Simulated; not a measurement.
# C2H8GeO, SMILES [CH3][GeH]([CH3])[OH]: energies of removing a hydrogen

With the Python package of the program (0.2.0).

`c2h8geo.xyz`
```text
12

C    -0.83390    0.84060   -1.21760
Ge   -0.44950   -0.28190    0.26380
C     1.34330    0.07610    0.83040
O    -0.51450   -1.97560   -0.25310
H    -1.91960    0.67860   -1.57960
H    -0.79250    1.96000   -0.91170
H    -0.15440    0.69250   -2.06260
H    -1.38480    0.01150    1.42910
H     1.46760    1.15140    1.20220
H     1.62960   -0.58710    1.72080
H     2.06450   -0.12020    0.02600
H    -0.37880   -2.50110    0.58650
```

Typed at the interpreter:
```pycon
>>> import dft as az
>>> def single_point(molecule, charge=0, unpaired=0):
...     calc = (
...         molecule.calculation()
...         .basis(gaussian="6-31G*")
...         .functional("B3LYP", dispersion="d4")
...     )
...     if charge:
...         calc = calc.charge(charge)
...     if unpaired:
...         calc = calc.spin("collinear", total=unpaired)
...     report = calc.run(threads=1, pin="off").report
...     if report["published_state_doubts"]:
...         print("  doubts:", report["published_state_doubts"])
...     return report["free_energy_ev"]
...
>>> def without(molecule, index):
...     rest = az.Crystal.molecule()
...     for i, site in enumerate(molecule.cartesian_sites):
...         if i != index:
...             rest = rest.atom(site.symbol, site.position_ang)
...     return rest
...
>>> molecule = az.Crystal.molecule_from_extxyz("c2h8geo.xyz")
>>> whole = single_point(molecule, 0)

>>> hydrogen = single_point(az.Crystal.molecule().atom("H", (0, 0, 0)), 0, 1)
>>> print(f"E(molecule) = {whole:.5f} eV, E(H) = {hydrogen:.5f} eV")
E(molecule) = -60764.18037 eV, E(H) = -13.61312 eV
>>> for index in [10, 7, 11]:
...     radical = single_point(without(molecule, index), 0, 1)
...     print(f"H{index}: homolysis {23.060548 * (radical + hydrogen - whole):.1f} kcal/mol")
...
H10: homolysis 116.3 kcal/mol
H7: homolysis 87.1 kcal/mol
H11: homolysis 112.0 kcal/mol
```

Caveats:
- The settings weren't tested for convergence.
- The geometry is a force-field or estimated start, not a minimum of this method, and the basis set is short of its limit. All parts are taken at fixed geometry, without zero-point energy.
- b3lyp holds the VWN-RPA fit, as in Gaussian; the form of ORCA and Turbomole is b3lyp5.
- Hardware and time: 30 s on 1 thread of Arm Neoverse V2, with other jobs on the host, peak memory 0.37 GiB.

(Lines on the test bed's own set-up are left out of the output.)
